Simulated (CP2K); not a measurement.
**CH6BSb (SMILES C[BH][SbH2]): PM6**

Aim: the vertical electron affinity of CH6BSb at PM6, from 2 runs. 

Program for the calculation: CP2K 2026.2.

7 further runs of the same task are left out: 2 that didn't finish, 5 set aside as unsound or not needed. Runs told in other sessions of the task aren't counted.

### 1 The structure to begin with

CH6BSb: 9 atoms, total charge 0, spin state singlet. As SMILES, `C[BH][SbH2]`. The shape is that of a PBE0-D4/def2-TZVP optimisation. This is one conformer, not always the lowest.

Bond lengths: C1–B2 1.551 Å, B2–Sb3 2.227 Å, C1–H4 1.102 Å, C1–H5 1.095 Å, C1–H6 1.091 Å, B2–H7 1.199 Å, Sb3–H8 1.703 Å, Sb3–H9 1.705 Å. Some angles: C1–B2–Sb3 123.7°, C1–B2–H7 119.7°, Sb3–B2–H7 116.5°, B2–C1–H4 105.1°, B2–C1–H5 112.5°, B2–C1–H6 116.5°, B2–Sb3–H8 95.0°, B2–Sb3–H9 95.1°, H4–C1–H5 104.9°, H4–C1–H6 107.2°.

### 2 The energy at PM6

Contents of qs.inp:

```
&global
    project qs
    run_type ENERGY
    print_level MEDIUM
&end global

&force_eval
    method QS
    &dft
        charge 0
        multiplicity 1
        &qs
            method PM6
            eps_default 1.0E-10
            &se
                &coulomb
                    cutoff [angstrom] 50
                    rc_range [angstrom] 0
                &end coulomb
                &exchange
                    cutoff [angstrom] 50
                    rc_range [angstrom] 0
                &end exchange
            &end se
        &end qs
        &poisson
            periodic NONE
            poisson_solver ANALYTIC
        &end poisson
        &scf
            scf_guess ATOMIC
            eps_scf 1.0E-07
            max_scf 100
            added_mos 2
            &diagonalization
                algorithm STANDARD
            &end diagonalization
            &mixing
                method DIRECT_P_MIXING
                alpha 0.4
            &end mixing
        &end scf
        &print
            &moments
                periodic F
                reference COM
                max_moment 1
            &end moments
            &mo ON
                energies T
                occupation_numbers T
                ndigits 6
                &each
                    qs_scf 0
                &end each
                add_last NUMERIC
            &end mo
            &hirshfeld OFF
            &end hirshfeld
        &end print
    &end dft
    &subsys
        &cell
            abc [angstrom] 15.1 16.1 15.9
            periodic NONE
        &end cell
        &coord
            UNIT bohr
            C     -1.3161942     1.8456955    -1.1347805
            B      0.7298122    -0.2498218    -1.0336802
            Sb     2.6743404    -1.4494199     2.5014305
            H     -3.0949934     0.8490539    -1.5580792
            H     -1.0425619     3.1418587    -2.7240402
            H     -1.6189284     2.9201938     0.5979093
            H      1.4223969    -1.2349360    -2.9521302
            H      2.3772755    -4.6014831     1.9260089
            H      0.0359048    -1.3084464     4.3448583
        &end coord
        &topology
            &center_coordinates
            &end center_coordinates
        &end topology
    &end subsys
&end force_eval
```

Command:

```bash
$ OMP_NUM_THREADS=1 cp2k.psmp -i qs.inp > qs.out 2>&1
```

Standard output, cut to the lines that bear on the results:

```text
CP2K| version string:                                       CP2K version 2026.2
[...]
 GLOBAL| Method name                                                        CP2K
[...]
 GLOBAL| Run type                                                         ENERGY
[...]
                             - Atoms:                                          9
[...]
                             - Spherical basis functions:                     23
[...]
 Number of electrons:                                                         18
[...]
     1 P_Mix/Diag. 0.40E+00    0.0     0.90930396        -9.6554630561 -9.66E+00
[...]
    24 DIIS/Diag.  0.45E-07    0.0     0.00000005       -14.1843581862 -4.26E-14
  *** SCF run converged in    24 steps ***
  Core-core repulsion energy [eV]:                            754.23170508941530
  Core Hamiltonian energy [eV]:                              -583.25496145182922
  Two-electron integral energy [eV]:                        -1113.90551800320054
  Electronic energy [eV]:                                   -1140.20772045342937
  Total energy [eV]:                                         -385.97601536401413
  Atomic reference energy [eV]:                               385.33047411662199
  Heat of formation [kcal/mol]:                               -14.88653599240830
[...]
 SE_DIPOLE| Moment [Debye]          0.83772280       0.59189366      -0.58591450
 SE_DIPOLE| Derivative [a.u.]       0.00000000       0.00000000       0.00000000
 ENERGY| Total FORCE_EVAL ( QS ) energy [hartree]            -14.184358186216144
[...]
```

Run time: 0.24 s. Hardware: 1 thread of Arm Neoverse V2, shared host.

### 3 The doublet anion at the same level

Contents of run.inp:

```
&GLOBAL
   PROJECT_NAME run
   RUN_TYPE ENERGY
   PRINT_LEVEL MEDIUM
&END GLOBAL

&FORCE_EVAL
   METHOD Quickstep
   &DFT
      CHARGE -1
      MULTIPLICITY 2
      LSD T
      &QS
         METHOD PM6
         EPS_DEFAULT 1.0E-10
         &SE
            &COULOMB
               CUTOFF [angstrom] 50
               RC_RANGE [angstrom] 0
            &END COULOMB
            &EXCHANGE
               CUTOFF [angstrom] 50
               RC_RANGE [angstrom] 0
            &END EXCHANGE
         &END SE
      &END QS
      &POISSON
         PERIODIC NONE
         POISSON_SOLVER ANALYTIC
      &END POISSON
      # SCF settings
      &SCF
         SCF_GUESS ATOMIC
         EPS_SCF 1.0E-07
         MAX_SCF 100
         ADDED_MOS 2
         &DIAGONALIZATION
            ALGORITHM STANDARD
         &END DIAGONALIZATION
         &MIXING
            METHOD DIRECT_P_MIXING
            ALPHA 0.4
         &END MIXING
      &END SCF
      # extra output
      &PRINT
         &MOMENTS
            PERIODIC F
            REFERENCE COM
            MAX_MOMENT 1
         &END MOMENTS
         &MO ON
            ENERGIES T
            OCCUPATION_NUMBERS T
            NDIGITS 6
            &EACH
               QS_SCF 0
            &END EACH
            ADD_LAST NUMERIC
         &END MO
         &HIRSHFELD OFF
         &END HIRSHFELD
      &END PRINT
   &END DFT
   # atoms, cell and kinds
   &SUBSYS
      &CELL
         ABC 15.1 16.1 15.9
         PERIODIC NONE
      &END CELL
      &COORD
         UNIT bohr
         C     -1.3161942     1.8456955    -1.1347805
         B      0.7298122    -0.2498218    -1.0336802
         Sb     2.6743404    -1.4494199     2.5014305
         H     -3.0949934     0.8490539    -1.5580792
         H     -1.0425619     3.1418587    -2.7240402
         H     -1.6189284     2.9201938     0.5979093
         H      1.4223969    -1.2349360    -2.9521302
         H      2.3772755    -4.6014831     1.9260089
         H      0.0359048    -1.3084464     4.3448583
      &END COORD
      &TOPOLOGY
         &CENTER_COORDINATES
         &END CENTER_COORDINATES
      &END TOPOLOGY
   &END SUBSYS
&END FORCE_EVAL
```

Command:

```bash
$ OMP_NUM_THREADS=1 cp2k.psmp -i run.inp > run.out 2>&1
```

Standard output, cut to the lines that bear on the results:

```text
CP2K| version string:                                       CP2K version 2026.2
[...]
 GLOBAL| Method name                                                        CP2K
[...]
 GLOBAL| Run type                                                         ENERGY
[...]
                             - Atoms:                                          9
[...]
                             - Spherical basis functions:                     23
[...]
 Number of electrons:                                                         10
[...]
     1 P_Mix/Diag. 0.40E+00    0.0     0.51124838        -8.7302028157 -8.73E+00
[...]
    30 DIIS/Diag.  0.84E-07    0.0     0.00000009       -14.2112051053 -1.35E-13
  *** SCF run converged in    30 steps ***
  Core-core repulsion energy [eV]:                            754.23170508941530
  Core Hamiltonian energy [eV]:                              -593.20028949817106
  Two-electron integral energy [eV]:                        -1095.47594554928764
  Electronic energy [eV]:                                   -1140.93826227281488
  Total energy [eV]:                                         -386.70655718339970
  Atomic reference energy [eV]:                               385.33047411662199
  Heat of formation [kcal/mol]:                               -31.73323189631251
[...]
 SE_DIPOLE| Moment [Debye]         -2.84161130       2.05074884      -6.24955456
 SE_DIPOLE| Derivative [a.u.]       0.00000000       0.00000000       0.00000000
 ENERGY| Total FORCE_EVAL ( QS ) energy [hartree]            -14.211205105256962
[...]
```

Run time: 0.26 s. Hardware: 1 thread of Arm Neoverse V2, shared host.

### 4 What came out

At PM6:

| quantity | value |
| --- | --- |
| singlet CH6BSb: total energy | -14.18436 Eh |
| singlet CH6BSb: dipole moment | 1.18 D |
| singlet CH6BSb: HOMO energy | -8.77 eV |
| singlet CH6BSb: LUMO energy | -0.36 eV |
| singlet CH6BSb: HOMO–LUMO gap | 8.40 eV |
| singlet CH6BSb: heat of formation | -14.9 kcal/mol |
| doublet anion: total energy | -14.21121 Eh |
| doublet anion: HOMO energy (highest over α and β) | -1.08 eV |
| doublet anion: LUMO energy (lowest over α and β) | 6.55 eV |
| doublet anion: heat of formation | -31.7 kcal/mol |
| vertical electron affinity (to the doublet anion) | 0.731 eV |

What this shows: At fixed nuclei the extra electron is bound by 0.73 eV (70.5 kJ/mol). A minimal valence basis can't be trusted even for the sign of an electron affinity.
